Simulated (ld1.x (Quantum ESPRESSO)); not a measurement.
# A PAW potential for Ge, from input to tests

Do these settings give a usable potential? It is generated, then checked for transferability, scattering, ghosts and hardness.

Program: ld1.x (Quantum ESPRESSO) 7.5. Reference atom: PBE, scalar-relativistic, spherical and spin-unpolarised. All values are calculated.

### 1 Settings

Typed settings, in words:

```json
{"element": "germanium (Ge, Z = 32)", "type": "PAW", "frozen core": "[Ne]", "valence charge": "22", "reference configuration": "3s2 3p6 3d10 4s2 4p2", "partial waves": "3s (bound): rcut 0.85, rcutus 0.95 bohr; 4s (bound): rcut 0.85, rcutus 0.95 bohr; 3p (bound): rcut 0.90, rcutus 0.95 bohr; 4p (bound): rcut 0.90, rcutus 0.95 bohr; 3d (bound): rcut 0.60, rcutus 0.75 bohr; 3d channel at -0.1 Ry: rcut 0.60, rcutus 0.75 bohr", "local potential": "all-electron potential smoothed inside 0.60 bohr (lloc = -2)", "core correction": "Bessel-smoothed model core inside 0.40 bohr", "augmentation charge": "GAUSS, radius 0.50 bohr"}
```

An earlier all-electron run gives the scale for the radii.

All-electron outer shells of the reference configuration (PBE, scalar-relativistic, ld1.x):

```json
{"shell": "2s", "level (eV)": "-1371.79", "outermost node (bohr)": "0.06", "outermost maximum (bohr)": "0.18"}
{"shell": "2p", "level (eV)": "-1198.71", "outermost node (bohr)": "–", "outermost maximum (bohr)": "0.14"}
{"shell": "3s", "level (eV)": "-168.49", "outermost node (bohr)": "0.26", "outermost maximum (bohr)": "0.54"}
{"shell": "3p", "level (eV)": "-115.62", "outermost node (bohr)": "0.23", "outermost maximum (bohr)": "0.54"}
{"shell": "3d", "level (eV)": "-29.31", "outermost node (bohr)": "–", "outermost maximum (bohr)": "0.50"}
{"shell": "4s", "level (eV)": "-11.73", "outermost node (bohr)": "0.77", "outermost maximum (bohr)": "1.75"}
{"shell": "4p", "level (eV)": "-3.90", "outermost node (bohr)": "0.82", "outermost maximum (bohr)": "2.22"}
```

### 2 Generating the potential

The input, Ge.in:

```
 &input
   title='Ge', zed=32., rel=1, dft='PBE', iswitch=3,
   config='[Ar] 3d10 4s2 4p2',
   nld=3, rlderiv=1.05, eminld=-14.0, emaxld=5.0, deld=0.04
 /
 &inputp
   pseudotype=3, lpaw=.true., tm=.true., lloc=-2, rcloc=0.60,
   nlcc=.true., new_core_ps=.true., rcore=0.40,
   which_augfun='GAUSS', rmatch_augfun=0.50,
   file_pseudopw='Ge.UPF', file_wfcaegen='ae.wfc', file_wfcncgen='nc.wfc', file_beta='beta', file_chi='chi', file_wfcusgen='us.wfc'
 /
6
3S  1  0   2.00   0.00  0.85  0.95  0.0
4S  2  0   2.00   0.00  0.85  0.95  0.0
3P  2  1   6.00   0.00  0.90  0.95  0.0
4P  3  1   2.00   0.00  0.90  0.95  0.0
3D  3  2  10.00   0.00  0.60  0.75  0.0
3D  3  2   0.00  -0.10  0.60  0.75  0.0
 &test
   configts(1)='3s2 3p6 3d10 4s2 4p2'
 /
```

Launch:

```bash
$ ld1.x < Ge.in > Ge.out
```

Output in Ge.out (without the banner and most projector matrices):

```text
     Program LD1 v.7.5
     --------------------------- All-electron run ----------------------------

     Ge
     scalar relativistic calculation

     atomic number is 32.00
     dft =PBE   lsd =0 sic =0 latt =0  beta=0.20 tr2=1.0E-14
     Exchange-correlation= PBE
                           (   1   4   3   4   0   0   0)
     mesh =1207 r(mesh) = 100.41023 a.u. xmin = -7.00 dx = 0.01250
     1 Ry =  13.60569312 eV, c = 137.03599908

     n l     nl                  e(Ry)          e(Ha)          e(eV)
     1 0     1S 1( 2.00)      -805.6314      -402.8157    -10961.1741
     2 0     2S 1( 2.00)      -100.8250       -50.4125     -1371.7939
     2 1     2P 1( 6.00)       -88.1036       -44.0518     -1198.7111
     3 0     3S 1( 2.00)       -12.3839        -6.1919      -168.4909
     3 1     3P 1( 6.00)        -8.4979        -4.2490      -115.6205
     3 2     3D 1(10.00)        -2.1543        -1.0772       -29.3109
     4 0     4S 1( 2.00)        -0.8622        -0.4311       -11.7311
     4 1     4P 1( 2.00)        -0.2863        -0.1431        -3.8953

     final scf error:  3.0E-15 reached in  36 iterations

     Etot =   -4197.669992 Ry,   -2098.834996 Ha,  -57112.209742 eV

     Ekin =    4273.695468 Ry,    2136.847734 Ha,   58146.589038 eV
     Encl =  -10116.689522 Ry,   -5058.344761 Ha, -137644.573051 eV
     Eh   =    1804.321722 Ry,     902.160861 Ha,   24549.047641 eV
     Exc  =    -158.997660 Ry,     -79.498830 Ha,   -2163.273369 eV

     normalization and overlap integrals

     s(1S/1S) =  1.000000  <r> =   0.0470  <r2> =    0.0030  r(max) =   0.0309
     s(2S/2S) =  1.000000  <r> =   0.2100  <r2> =    0.0520  r(max) =   0.1754
     s(2P/2P) =  1.000000  <r> =   0.1837  <r2> =    0.0414  r(max) =   0.1418
     s(3S/3S) =  1.000000  <r> =   0.6242  <r2> =    0.4495  r(max) =   0.5402
     s(3P/3P) =  1.000000  <r> =   0.6470  <r2> =    0.4929  r(max) =   0.5402
     s(3D/3D) =  1.000000  <r> =   0.7365  <r2> =    0.6969  r(max) =   0.5012
     s(4S/4S) =  1.000000  <r> =   2.1162  <r2> =    5.1841  r(max) =   1.7494
     s(4P/4P) =  1.000000  <r> =   2.8993  <r2> =   10.0650  r(max) =   2.2184

     ------------------------ End of All-electron run ------------------------

     --------------------- Generating PAW atomic setup --------------------

      Generating local potential from pseudized AE potential:
      Matching radius rcloc =   0.6000
      Enforcing V''(0)=0 (lloc=-2)

      Local pseudo, rcloc= 0.597 Estimated cut-off energy=    86.28 Ry

      Computing core charge for nlcc:

       r > 0.40 : true rho core
      Core charge pseudized with two Bessel functions
      Integrated core pseudo-charge :   4.14
      Wfc-us  3S rcutus= 0.960  Estimated cut-off energy=    57.76 Ry
      Wfc-us  4S rcutus= 0.960  Estimated cut-off energy=   115.74 Ry
      Wfc-us  3P rcutus= 0.960  Estimated cut-off energy=    90.04 Ry
      Wfc-us  4P rcutus= 0.960  Estimated cut-off energy=   162.30 Ry
      Wfc-us  3D rcutus= 0.748  Estimated cut-off energy=   203.92 Ry
      Wfc-us  3D rcutus= 0.748  Estimated cut-off energy=   212.56 Ry

     Required augmentation: GAUSS   radius:    0.500000
     Message from routine us2paw:
     GAUSS augmentation functions are ususally harder than BESSEL; use BESSEL instead unless you have discontinuity in local potential

     Estimated PAW energy = -691.861474 Ryd

     The PAW screened D coefficients
    22.39857     8.95440     0.00000     0.00000     0.00000     0.00000
     8.95440     3.27862     0.00000     0.00000     0.00000     0.00000
     0.00000     0.00000     0.69305     1.02235     0.00000     0.00000
     0.00000     0.00000     1.02235     0.23399     0.00000     0.00000
     0.00000     0.00000     0.00000     0.00000    -3.82119    -2.49769
     0.00000     0.00000     0.00000     0.00000    -2.49769    -1.62084

     The PAW descreened D coefficients (US)
     0.45964    -1.64227     0.00000     0.00000     0.00000     0.00000
    -1.64227    -1.39981     0.00000     0.00000     0.00000     0.00000
     0.00000     0.00000     6.92184    -0.58826     0.00000     0.00000
     0.00000     0.00000    -0.58826    -0.88630     0.00000     0.00000
     0.00000     0.00000     0.00000     0.00000     4.29532     3.20187
     0.00000     0.00000     0.00000     0.00000     3.20187     2.37467

     ------------------- End of pseudopotential generation -------------------

     [... the all-electron block is printed once more ...]


     Computing logarithmic derivative in   1.05447
     Computing logarithmic derivative in   1.05447
     Computing the partial wave expansion
     R is outside the sphere for l=    0 j= 0.00
     R is outside the sphere for l=    0 j= 0.00
     R is outside the sphere for l=    1 j= 0.00
     R is outside the sphere for l=    1 j= 0.00
     R is outside the sphere for l=    2 j= 0.00
     R is outside the sphere for l=    2 j= 0.00

     ---------------------- Testing the pseudopotential ----------------------

     Ge
     scalar relativistic calculation

     atomic number is 32.00   valence charge is 22.00
     dft = SLA  PW   PBX  PBC   lsd =0 sic =0 latt =0  beta=0.20 tr2=1.0E-14
     mesh =1207 r(mesh) = 100.41023 xmin = -7.00 dx = 0.01250

     n l     nl             e AE (Ry)        e PS (Ry)    De AE-PS (Ry)
     1 0     3S   1( 2.00)      -12.38385      -12.38368       -0.00017
     2 1     3P   1( 6.00)       -8.49795       -8.49780       -0.00015
     3 2     3D   1(10.00)       -2.15431       -2.15421       -0.00010
     2 0     4S   1( 2.00)       -0.86222       -0.86219       -0.00003
     3 1     4P   1( 2.00)       -0.28630       -0.28628       -0.00002

     eps = 3.4E-15  iter =  9

     Etot =   -4197.669992 Ry,   -2098.834996 Ha,  -57112.209742 eV
     Etotps =  -691.861748 Ry,    -345.930874 Ha,   -9413.258621 eV

     Ekin =     647.276067 Ry,     323.638034 Ha,    8806.639534 eV
     Encl =   -1684.294082 Ry,    -842.147041 Ha,  -22915.988403 eV
     Ehrt =     504.154468 Ry,     252.077234 Ha,    6859.370977 eV
     Ecxc =    -158.998201 Ry,     -79.499100 Ha,   -2163.280729 eV
     (Ecc =     -19.864775 Ry,      -9.932388 Ha,    -270.274038 eV)

     ---------------------- End of pseudopotential test ----------------------
```

Run time: 1.7 s. Hardware: 1 thread of Neoverse-V2, shared host. (Generation and the later configuration tests together.)

Partial waves on a coarse radial grid (AE all-electron, PS pseudo):

```tsv
r (bohr)	4p AE	4p PS	4s AE	4s PS
0.047	0.0809	-0.0105	-0.0611	-0.1298
0.095	0.1450	-0.0416	0.1413	-0.2551
0.142	0.1300	-0.0880	0.2130	-0.3641
0.190	0.0624	-0.1456	0.1559	-0.4559
0.237	-0.0224	-0.2049	0.0355	-0.5226
0.285	-0.1050	-0.2610	-0.0994	-0.5647
0.332	-0.1702	-0.3053	-0.2123	-0.5800
0.380	-0.2161	-0.3346	-0.2936	-0.5704
0.427	-0.2405	-0.3453	-0.3369	-0.5388
0.475	-0.2466	-0.3375	-0.3468	-0.4876
0.522	-0.2372	-0.3131	-0.3285	-0.4231
0.570	-0.2151	-0.2746	-0.2875	-0.3470
0.617	-0.1843	-0.2276	-0.2315	-0.2665
0.665	-0.1462	-0.1744	-0.1635	-0.1815
0.712	-0.1045	-0.1207	-0.0905	-0.0983
0.760	-0.0592	-0.0667	-0.0128	-0.0152
0.807	-0.0135	-0.0162	0.0637	0.0635
0.855	0.0334	0.0329	0.1403	0.1405
0.902	0.0789	0.0789	0.2123	0.2124
0.950	0.1242	0.1242	0.2819	0.2819
0.997	0.1670	0.1670	0.3455	0.3455
1.045	0.2087	0.2087	0.4054	0.4054
1.092	0.2476	0.2476	0.4590	0.4590
1.140	0.2851	0.2851	0.5084	0.5084
1.187	0.3196	0.3196	0.5517	0.5517
1.235	0.3525	0.3525	0.5909	0.5909
```

(Continued in part 2 of 2.)
